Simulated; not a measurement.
# BaMgBO3F: further runs on the relaxed cell

The task here is to estimate one member of a computed series from the others.

Computed with an electronic-structure code (DFT PBE, scalar-relativistic, plane waves, PAW, unless a step's input says otherwise).

## Starting point

Symmetry: P-62m, No. 189, hexagonal system. The conventional cell has a = 9.024 Å, b = 9.024 Å, c = 4.009 Å, α = 90.00°, β = 90.00°, γ = 120.00°. Ba (site symmetry m2m) is surrounded by 6 O at 2.83 to 2.93 Å and 3 F at 2.97 to 3.15 Å. Mg (site symmetry m2m) has 2 F at 2.00 Å and 4 O at 2.01 to 2.16 Å as nearest neighbours. Around B (site symmetry -6) lie 3 O at 1.37 Å. B (site symmetry -62m) has 3 O at 1.40 Å as nearest neighbours. O (site symmetry m) has 1 B at 1.37 Å as nearest neighbours. Around O (site symmetry m2m) lie 1 B at 1.40 Å. Around F (site symmetry m2m) lie 2 Mg at 2.00 Å.

Coordinates:

```cif
data_structure
_symmetry_space_group_name_H-M 'P 1'
_symmetry_Int_Tables_number 1
_cell_length_a 9.0239
_cell_length_b 9.0239
_cell_length_c 4.0093
_cell_angle_alpha 90.000
_cell_angle_beta 90.000
_cell_angle_gamma 120.000
_cell_volume 282.74
loop_
_atom_site_label
_atom_site_type_symbol
_atom_site_fract_x
_atom_site_fract_y
_atom_site_fract_z
_atom_site_occupancy
Ba1 Ba 0.00000 0.39119 0.00000 1
Ba2 Ba 0.39119 0.00000 0.00000 1
Ba3 Ba 0.60881 0.60881 0.00000 1
Mg1 Mg 0.00000 0.72403 0.50000 1
Mg2 Mg 0.72403 0.00000 0.50000 1
Mg3 Mg 0.27597 0.27597 0.50000 1
B1 B 0.33333 0.66667 0.50000 1
B2 B 0.66667 0.33333 0.50000 1
B3 B 0.00000 0.00000 0.50000 1
O1 O 0.17043 0.64241 0.50000 1
O2 O 0.47198 0.82957 0.50000 1
O3 O 0.35759 0.52802 0.50000 1
O4 O 0.64241 0.17043 0.50000 1
O5 O 0.82957 0.47198 0.50000 1
O6 O 0.52802 0.35759 0.50000 1
O7 O 0.00000 0.15489 0.50000 1
O8 O 0.15489 0.00000 0.50000 1
O9 O 0.84511 0.84511 0.50000 1
F1 F 0.27942 0.27942 0.00000 1
F2 F 0.00000 0.72058 0.00000 1
F3 F 0.72058 0.00000 0.00000 1
```

It is the result of an earlier relaxation at this level (volume 13.46 Å³/atom; gap on the mesh: 3.72 eV).

The first run:

Contents of input.yaml:

```yaml
crystal:
  lattice:
    - [9.0238526643, 0.0, 0.0]
    - [-4.5119263322, 7.8148856473, 0.0]
    - [0.0, 0.0, 4.0093066401]
  atoms:
    - { symbol: Ba, position: [0.0, 0.3911885603, 0.0] }
    - { symbol: Ba, position: [0.3911885603, 0.0, 0.0] }
    - { symbol: Ba, position: [0.6088114397, 0.6088114397, 0.0] }
    - { symbol: Mg, position: [0.0, 0.7240292677, 0.5] }
    - { symbol: Mg, position: [0.7240292677, 0.0, 0.5] }
    - { symbol: Mg, position: [0.2759707323, 0.2759707323, 0.5] }
    - { symbol: B, position: [0.3333333333, 0.6666666667, 0.5] }
    - { symbol: B, position: [0.6666666667, 0.3333333333, 0.5] }
    - { symbol: B, position: [0.0, 0.0, 0.5] }
    - { symbol: O, position: [0.1704268191, 0.6424065647, 0.5] }
    - { symbol: O, position: [0.4719797456, 0.8295731809, 0.5] }
    - { symbol: O, position: [0.3575934353, 0.5280202544, 0.5] }
    - { symbol: O, position: [0.6424065647, 0.1704268191, 0.5] }
    - { symbol: O, position: [0.8295731809, 0.4719797456, 0.5] }
    - { symbol: O, position: [0.5280202544, 0.3575934353, 0.5] }
    - { symbol: O, position: [0.0, 0.1548876478, 0.5] }
    - { symbol: O, position: [0.1548876478, 0.0, 0.5] }
    - { symbol: O, position: [0.8451123522, 0.8451123522, 0.5] }
    - { symbol: F, position: [0.2794247366, 0.2794247366, 0.0] }
    - { symbol: F, position: [0.0, 0.7205752634, 0.0] }
    - { symbol: F, position: [0.7205752634, 0.0, 0.0] }
basis:
  ecutwfc: 420
kpoints:
  mp_grid: { grid: [3, 3, 6] }
hamiltonian:
  xc: pbesol
scf:
  occupations: { method: gaussian, width: 0.02 }
output:
  forces: true
  stress: true
  eigenvalues: true
relax:
  adjacent_minimum: "off"
  f_tol: 0.005
  max_steps: 50
  cell: { stress_tol: 0.05 }
```

Started as:

```
$ dft run input.yaml --threads 4 --pin off --max-ram 10240MiB --backend cpu --events-out ev --progress --plain --runs-dir out
```

Steps of the session up to this table: Relaxing with PBEsol; The cell under PBE+D3(BJ); The cell under LDA; Relaxing with r2SCAN.

One table of the session follows, with a row left open; its other results are not shown here.

It belongs to the step «Relaxed cells side by side». 

| functional | a (Å) | b (Å) | c (Å) | volume (Å³/atom) | gap on the mesh (eV) |
| --- | --- | --- | --- | --- | --- |
| PBE | 9.024 | 9.024 | 4.009 | 13.46 | 3.72 |
| PBEsol | 8.930 | 8.930 | 3.937 | 12.95 | 3.72 |
| PBE+D3(BJ) | ? | ? | ? | ? | ? |
| LDA | 8.821 | 8.821 | 3.865 | 12.40 | 3.71 |
| r2SCAN | 8.938 | 8.938 | 3.942 | 12.99 | 4.21 |

**Question.** Estimate the row for PBE+D3(BJ).

As computed: a (Å): 8.970; b (Å): 8.970; c (Å): 3.961; volume (Å³/atom): 13.14; gap on the mesh (eV): 3.81. In the column «a (Å)» it lies between r2SCAN (8.938) and PBE (9.024).

Wall time of the runs with 21 atoms in the input, where recorded: PBE cell relaxation, 37 s; PBEsol cell relaxation, 71 s; PBE+D3(BJ) cell relaxation, 80 s; LDA cell relaxation, 1.8 min; r2SCAN cell relaxation, 2.1 min. They ran on 4 threads of Intel Xeon Platinum 8488C (Sapphire Rapids). This isn't a like-for-like benchmark. The hosts were shared, and the program was a development build.
